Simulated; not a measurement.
# A two-dimensional sheet of SiGe of the honeycomb type: a line through a two-coordinate scan

How does the energy of a two-dimensional sheet of SiGe of the honeycomb type (2 atoms in the cell) vary with lattice constant a of the sheet (both vectors scaled alike), at buckling: height of Si1 above Ge2 = 0.571 Å?

Computed with an electronic-structure code (DFT LDA, scalar-relativistic, plane waves, PAW, unless a step's input says otherwise).

29 further runs of the same task are left out: 29 set aside as unsound or not needed.

### Step 1. Starting point

The structure is trigonal, space group P3m1 (No. 156). Conventional cell: a = 3.681 Å, b = 3.681 Å, c = 28.000 Å, α = 90.00°, β = 90.00°, γ = 120.00°. Si (site symmetry 3m) has 3 Ge at 2.20 Å as nearest neighbours. Around Ge (site symmetry 3m) lie 3 Si at 2.20 Å.

As a file:

```cif
data_structure
_symmetry_space_group_name_H-M 'P 1'
_symmetry_Int_Tables_number 1
_cell_length_a 3.6810
_cell_length_b 3.6810
_cell_length_c 28.0000
_cell_angle_alpha 90.000
_cell_angle_beta 90.000
_cell_angle_gamma 120.000
_cell_volume 328.56
loop_
_atom_site_label
_atom_site_type_symbol
_atom_site_fract_x
_atom_site_fract_y
_atom_site_fract_z
_atom_site_occupancy
Si1 Si 0.33333 0.66667 0.51020 1
Ge1 Ge 0.66667 0.33333 0.48980 1
```

This is the geometry of the first run shown, built on a cell relaxed beforehand with the same method.

### Step 2. Plan of the line

Atoms count from 1 in the order of the input.

The lattice constant and the buckling of a sheet are varied, nothing relaxed.

- lattice constant a of the sheet (both vectors scaled alike): 8 values from 3.681 to 4.030 Å
- buckling: height of Si1 above Ge2: 8 values from 0.000 to 1.000 Å

Nothing else is relaxed. Points are written as (first, second).

### Step 3. Grid point (3.681 Å, 0.571 Å)

Along c the cell is not periodic, so the sheet has no images above or below.

Input file input.yaml:

```yaml
crystal:
  lattice:
    - [3.681, 0.0, 0.0]
    - [-1.8405, 3.1878395113, 0.0]
    - [0.0, 0.0, 28.0]
  atoms:
    - { symbol: Si, position: [0.3333333333, 0.6666666667, 0.5101964286] }
    - { symbol: Ge, position: [0.6666666667, 0.3333333333, 0.4898035714] }
  periodic: [true, true, false]
basis:
  ecutwfc: 420
kpoints:
  mp_grid: { grid: [12, 12, 1] }
hamiltonian:
  xc: lda
  pseudopotentials: { kind: paw, paw: { folder: soft_1 } }
scf:
  occupations: { method: gaussian, width: 0.1 }
output:
  forces: true
  stress: true
  eigenvalues: true
```

On the command line:

```sh
> dft run input.yaml --threads 1 --pin off --max-ram 3072MiB --backend cpu --events-out ev --progress --plain --runs-dir out
```

What it wrote, cut to the lines that bear on the results:

```text
Warning: <dir> the record states the generating functional pbe (its physics header spells it `PBE`), which answers neither for hamiltonian.xc's functional nor for the lda family's — results may be inconsistent (PPs are generated against a specific XC)
[...]
Warning: RAYON_NUM_THREADS=1 ignored (pool sized by the plan → 1); use --threads N
[...]
Pseudopotentials: kind: paw
Pseudopotential: Si, paw, valence charge 4, recommended cutoff 420 eV (normal), <dir>
Pseudopotential: Ge, paw, valence charge 14, recommended cutoff 420 eV (normal), <dir>
Functional definition: SPW92
[...]
Crystal: 2 atoms, lattice volume = 328.564 Å³
Basis set: ecut = 420 eV, 6405 PW (Γ)
Bands: 13, of which v1, the nominal top of the filled ones, is band 9 counted from 1 (8 counted from 0)
Symmetry: 6 space group operations
Space group: P3m1 (ITA 156), of the structure as read, at distance tolerance 6.9e-5 Å
k-points: 19 of 144 (time reversal used)
[...]
SCF iter   1: F=—  HF=-4823.239087 eV  |F-HF|=—  |Δ(HF+E_count)|=         —  Δρ=1.64e-2  dr2=1.18e0  ethr=3.10e-3  ⟨swp⟩=12.6  Hψ=2542  notcnv=0
[...]
SCF iter   8: F=-4822.762557 eV  HF=-4822.762557 eV  |F-HF|=4.69e-9  |Δ(HF+E_count)|=   1.43e-7  Δρ=2.04e-6  dr2=2.78e-8  ethr=5.56e-10  ⟨swp⟩=14.5  Hψ=2002  notcnv=0
[...]
SCF converged after 8 iterations
Free energy (F): -4822.762557 eV
[...]
E sigma→0 (E₀):  -4822.761877 eV
Entropy (-TS):   -0.001359 eV (-0.680 meV/atom)
Fermi energy:    -4.627978 eV
[...]
--- Forces (eV/Å), atoms counted from 1 ---
  atom   1  Si     0.00000000     0.00000000     0.45228287
  atom   2  Ge    -0.00000000    -0.00000000    -0.45213001
[...]
--- 2D stress c σ (N/m, compression-positive) ---
        6.226438       0.000000       0.000000
        0.000000       6.226438       0.000000
        0.000000       0.000000       0.000000
  P = ½ c Tr σ = 6.2264 N/m
--- Band table (eV; the first three rows and the last of 19) ---
  k-point 0: bands = ["-29.0589", "-29.0409", "-29.0409", "-29.0012", "-29.0012", "-16.8042", "-8.3602", "-5.1424", "-5.1424", "-2.4900", "-1.6894", "-0.6752", "-0.6752"]
[...]
  ° read free of the cell's end (the report's vacuum.weakly_bound_levels)
```

Run time: 9.4 s. Hardware: 1 thread of Arm Neoverse V2, shared host; peak memory 0.4 GiB.

Read from this run: work function 4.62 eV (top face), 4.64 eV (bottom face); gap on the mesh 0.08 eV, too small against the smearing to count.

### Step 4. The run at (3.731 Å, 0.571 Å)

input.yaml, as its differences from that of step 3:

```diff
@@ -2,4 +2,4 @@
   lattice:
-    - [3.681, 0.0, 0.0]
-    - [-1.8405, 3.1878395113, 0.0]
+    - [3.731, 0.0, 0.0]
+    - [-1.8655, 3.2311407815, 0.0]
     - [0.0, 0.0, 28.0]
```

On the command line:

```sh
> dft run input.yaml --threads 1 --pin off --max-ram 3072MiB --backend cpu --events-out ev --progress --plain --runs-dir out
```

What it wrote, cut to the lines that bear on the results:

```text
[...]
SCF converged after 8 iterations
Free energy (F): -4822.866924 eV
[...]
E sigma→0 (E₀):  -4822.866221 eV
Entropy (-TS):   -0.001405 eV (-0.703 meV/atom)
Fermi energy:    -4.658313 eV
[...]
--- Forces (eV/Å), atoms counted from 1 ---
  atom   1  Si     0.00000000     0.00000000     0.26952702
  atom   2  Ge     0.00000000    -0.00000000    -0.26936895
[...]
--- 2D stress c σ (N/m, compression-positive) ---
        4.243619      -0.000000       0.000000
        0.000000       4.243619       0.000000
        0.000000       0.000000       0.000000
  P = ½ c Tr σ = 4.2436 N/m
--- Band table (eV; the first three rows and the last of 19) ---
  k-point 0: bands = ["-29.1110", "-29.0897", "-29.0897", "-29.0538", "-29.0538", "-16.6534", "-8.2833", "-5.2559", "-5.2559", "-2.5234", "-2.0674", "-0.8161", "-0.8161"]
[...]
  ° read free of the cell's end (the report's vacuum.weakly_bound_levels)
```

Wall time 10 s (1 thread of Arm Neoverse V2, shared host); peak memory 0.4 GiB.

From the log: work function 4.65 eV; gap on the mesh 0.07 eV, too small against the smearing to count.

### Step 5. The run at (3.781 Å, 0.571 Å)

input.yaml, as its differences from that of step 4:

```diff
@@ -2,4 +2,4 @@
   lattice:
-    - [3.731, 0.0, 0.0]
-    - [-1.8655, 3.2311407815, 0.0]
+    - [3.781, 0.0, 0.0]
+    - [-1.8905, 3.2744420517, 0.0]
     - [0.0, 0.0, 28.0]
```

On the command line:

```sh
> dft run input.yaml --threads 1 --pin off --max-ram 3072MiB --backend cpu --events-out ev --progress --plain --runs-dir out
```

What it wrote, cut to the lines that bear on the results:

```text
[...]
SCF converged after 7 iterations
Free energy (F): -4822.935133 eV
[...]
E sigma→0 (E₀):  -4822.934412 eV
Entropy (-TS):   -0.001442 eV (-0.721 meV/atom)
Fermi energy:    -4.685352 eV
[...]
--- Forces (eV/Å), atoms counted from 1 ---
  atom   1  Si    -0.00000000     0.00000000     0.12111424
  atom   2  Ge     0.00000000    -0.00000000    -0.12112665
[...]
--- 2D stress c σ (N/m, compression-positive) ---
        2.520490       0.000000       0.000000
       -0.000000       2.520490       0.000000
        0.000000       0.000000       0.000000
  P = ½ c Tr σ = 2.5205 N/m
--- Band table (eV; the first three rows and the last of 19) ---
  k-point 0: bands = ["-29.1620", "-29.1383", "-29.1383", "-29.1050", "-29.1050", "-16.5058", "-8.2114", "-5.3578", "-5.3578", "-2.7064", "-2.2767", "-0.9484", "-0.9484"]
[...]
```

Wall time 9.2 s (1 thread of Arm Neoverse V2, shared host); peak memory 0.41 GiB.

This gives work function 4.69 eV; gap on the mesh 0.06 eV, too small against the smearing to count.

### Step 6. Grid point (3.831 Å, 0.571 Å)

input.yaml, as its differences from that of step 5:

```diff
@@ -2,4 +2,4 @@
   lattice:
-    - [3.781, 0.0, 0.0]
-    - [-1.8905, 3.2744420517, 0.0]
+    - [3.831, 0.0, 0.0]
+    - [-1.9155, 3.3177433219, 0.0]
     - [0.0, 0.0, 28.0]
```

On the command line:

```sh
> dft run input.yaml --threads 1 --pin off --max-ram 3072MiB --backend cpu --events-out ev --progress --plain --runs-dir out
```

What it wrote, cut to the lines that bear on the results:

```text
Warning: <dir> the record states the generating functional pbe (its physics header spells it `PBE`), which answers neither for hamiltonian.xc's functional nor for the lda family's — results may be inconsistent (PPs are generated against a specific XC)
[...]
Warning: RAYON_NUM_THREADS=1 ignored (pool sized by the plan → 1); use --threads N
[...]
[... 4 set-up lines as earlier in the session ...]
[...]
Crystal: 2 atoms, lattice volume = 355.888 Å³
Basis set: ecut = 420 eV, 6945 PW (Γ)
Bands: 13, of which v1, the nominal top of the filled ones, is band 9 counted from 1 (8 counted from 0)
[... 1 set-up line as earlier in the session ...]
Space group: P3m1 (ITA 156), of the structure as read, at distance tolerance 7.1e-5 Å
k-points: 19 of 144 (time reversal used)
[...]
SCF iter   1: F=—  HF=-4823.306872 eV  |F-HF|=—  |Δ(HF+E_count)|=         —  Δρ=1.41e-2  dr2=8.81e-1  ethr=3.10e-3  ⟨swp⟩=11.4  Hψ=2380  notcnv=0
[...]
SCF iter   8: F=-4822.971240 eV  HF=-4822.971240 eV  |F-HF|=7.01e-9  |Δ(HF+E_count)|=   1.16e-7  Δρ=7.23e-7  dr2=2.05e-9  ethr=5.56e-10  ⟨swp⟩=12.4  Hψ=1648  notcnv=0
[...]
SCF converged after 8 iterations
Free energy (F): -4822.971240 eV
[...]
E sigma→0 (E₀):  -4822.970503 eV
Entropy (-TS):   -0.001473 eV (-0.737 meV/atom)
Fermi energy:    -4.708746 eV
[...]
--- Forces (eV/Å), atoms counted from 1 ---
  atom   1  Si     0.00000000     0.00000000     0.00316514
  atom   2  Ge     0.00000000    -0.00000000    -0.00305889
[...]
--- 2D stress c σ (N/m, compression-positive) ---
        1.030082       0.000000       0.000000
        0.000000       1.030082       0.000000
        0.000000       0.000000       0.000000
  P = ½ c Tr σ = 1.0301 N/m
--- Band table (eV; the first three rows and the last of 19) ---
  k-point 0: bands = ["-29.2116", "-29.1864", "-29.1864", "-29.1544", "-29.1544", "-16.3607", "-8.1443", "-5.4483", "-5.4483", "-3.0346", "-2.3201", "-1.0722", "-1.0722"]
[...]
```

Run time: 9.7 s. Hardware: 1 thread of Arm Neoverse V2, shared host; peak memory 0.42 GiB.

This gives work function 4.71 eV; gap on the mesh 0.05 eV, too small against the smearing to count.

### Step 7. Point (3.881 Å, 0.571 Å)

input.yaml, as its differences from that of step 6:

```diff
@@ -2,4 +2,4 @@
   lattice:
-    - [3.831, 0.0, 0.0]
-    - [-1.9155, 3.3177433219, 0.0]
+    - [3.881, 0.0, 0.0]
+    - [-1.9405, 3.3610445921, 0.0]
     - [0.0, 0.0, 28.0]
```

On the command line:

```sh
> dft run input.yaml --threads 1 --pin off --max-ram 3072MiB --backend cpu --events-out ev --progress --plain --runs-dir out
```

What it wrote, cut to the lines that bear on the results:

```text
Warning: <dir> the record states the generating functional pbe (its physics header spells it `PBE`), which answers neither for hamiltonian.xc's functional nor for the lda family's — results may be inconsistent (PPs are generated against a specific XC)
[...]
Warning: RAYON_NUM_THREADS=1 ignored (pool sized by the plan → 1); use --threads N
[...]
[... 4 set-up lines as earlier in the session ...]
[...]
Crystal: 2 atoms, lattice volume = 365.238 Å³
Basis set: ecut = 420 eV, 7221 PW (Γ)
Bands: 13, of which v1, the nominal top of the filled ones, is band 9 counted from 1 (8 counted from 0)
[... 2 set-up lines as earlier in the session ...]
k-points: 19 of 144 (time reversal used)
[...]
SCF iter   1: F=—  HF=-4823.277517 eV  |F-HF|=—  |Δ(HF+E_count)|=         —  Δρ=1.35e-2  dr2=8.01e-1  ethr=3.10e-3  ⟨swp⟩=11.2  Hψ=2364  notcnv=0
[...]
SCF iter   8: F=-4822.978982 eV  HF=-4822.978982 eV  |F-HF|=2.09e-9  |Δ(HF+E_count)|=   6.69e-8  Δρ=1.23e-6  dr2=1.23e-8  ethr=5.56e-10  ⟨swp⟩=12.5  Hψ=1649  notcnv=0
[...]
SCF converged after 8 iterations
Free energy (F): -4822.978982 eV
[...]
E sigma→0 (E₀):  -4822.978234 eV
Entropy (-TS):   -0.001497 eV (-0.749 meV/atom)
Fermi energy:    -4.729041 eV
[...]
--- Forces (eV/Å), atoms counted from 1 ---
  atom   1  Si    -0.00000000    -0.00000000    -0.08822759
  atom   2  Ge     0.00000000     0.00000000     0.08829136
[...]
--- 2D stress c σ (N/m, compression-positive) ---
       -0.251679       0.000000       0.000000
        0.000000      -0.251679       0.000000
        0.000000       0.000000       0.000000
  P = ½ c Tr σ = -0.2517 N/m
--- Band table (eV; the first three rows and the last of 19) ---
  k-point 0: bands = ["-29.2593", "-29.2333", "-29.2333", "-29.2018", "-29.2018", "-16.2183", "-8.0830", "-5.5285", "-5.5285", "-3.3833", "-2.3226", "-1.1885", "-1.1885"]
[...]
```

Wall time 10 s (1 thread of Arm Neoverse V2, shared host); peak memory 0.42 GiB.

Read from this run: work function 4.74 eV (top face), 4.72 eV (bottom face); gap on the mesh 0.04 eV, too small against the smearing to count.

### Step 8. Grid point (3.931 Å, 0.571 Å)

input.yaml, as its differences from that of step 7:

```diff
@@ -2,4 +2,4 @@
   lattice:
-    - [3.881, 0.0, 0.0]
-    - [-1.9405, 3.3610445921, 0.0]
+    - [3.931, 0.0, 0.0]
+    - [-1.9655, 3.4043458623, 0.0]
     - [0.0, 0.0, 28.0]
```

On the command line:

```sh
> dft run input.yaml --threads 1 --pin off --max-ram 3072MiB --backend cpu --events-out ev --progress --plain --runs-dir out
```

What it wrote:

```text
[... 34 lines left out ...]
SCF 1 converged in 7 iterations: F = -4822.961773 eV  dr2 = 1.56e-8
SCF converged after 7 iterations
Free energy (F): -4822.961773 eV
Harris-Foulkes:  -4822.961773 eV  (|F-HF|=7.28e-8)
Internal energy: -4822.960257 eV  (E = F + TS)
E sigma→0 (E₀):  -4822.961015 eV
Entropy (-TS):   -0.001516 eV (-0.758 meV/atom)
Fermi energy:    -4.746311 eV
--- Per-component energies (eV) ---
  E_band       = -370.444602
  E_kinetic    = 131.060713
  E_local      = -16305.121823  (includes V_loc(G=0)·N_el)
  E_nonlocal   = 243.951892
  E_hartree    = 7983.026862
  E_xc         = -125.522380
  E_vxc        = -111.126020  (∫ρ·V_xc dr)
  E_paw        = -2418.163598  (= ΣΔE_a)
  E_vpaw       = -295.259936  (= ΣTr[D̂ρ^β])
  E_aug_tail   = 0.000053  (compensation charges beyond the density's cutoff)
  E_ewald      = 5665.815368
  E_core_change = 1.992657  (= ΣΔE_core)
  E_smearing   = -0.001516  (= −TS)
  E_closure    = -0.000000  (closes the sum)
  Σ components = -4822.961773   (vs F -4822.961773, Δ=0.00e0)
--- Forces (eV/Å), atoms counted from 1 ---
  atom   1  Si     0.00000000    -0.00000000    -0.15640331
  atom   2  Ge    -0.00000000    -0.00000000     0.15649467
  max |Σ_I F_I| component: 9.14e-5 eV/Å
--- 2D stress c σ (N/m, compression-positive) ---
       -1.346760      -0.000000       0.000000
        0.000000      -1.346760       0.000000
        0.000000       0.000000       0.000000
  P = ½ c Tr σ = -1.3468 N/m
--- Band table (eV; the first three rows and the last of 19) ---
  k-point 0: bands = ["-29.3044", "-29.2780", "-29.2780", "-29.2465", "-29.2465", "-16.0784", "-8.0280", "-5.5989", "-5.5989", "-3.7198", "-2.3161", "-1.2973", "-1.2973"]
  k-point 1: bands = ["-29.3040", "-29.2783", "-29.2780", "-29.2465", "-29.2459", "-16.0000", "-8.0145", "-6.3621", "-5.7552", "-3.0505", "-2.2665", "-1.3293", "-0.9958"]
  k-point 2: bands = ["-29.3028", "-29.2790", "-29.2779", "-29.2467", "-29.2444", "-15.7665", "-8.3125", "-7.1807", "-6.1136", "-2.7121", "-2.1880", "-0.7224", "-0.2155"]
  k-point 18: bands = ["-29.2972", "-29.2812", "-29.2787", "-29.2441", "-29.2408", "-13.3447", "-12.3647", "-8.9423", "-4.7645", "-4.7281", "-0.5941", "1.2500", "1.7116"]
```

Run time: 9.7 s. Hardware: 1 thread of Arm Neoverse V2, shared host; peak memory 0.43 GiB.

This gives work function 4.76 eV (top face), 4.73 eV (bottom face); gap on the mesh 0.04 eV, too small against the smearing to count.

[end of part 1 of 2]
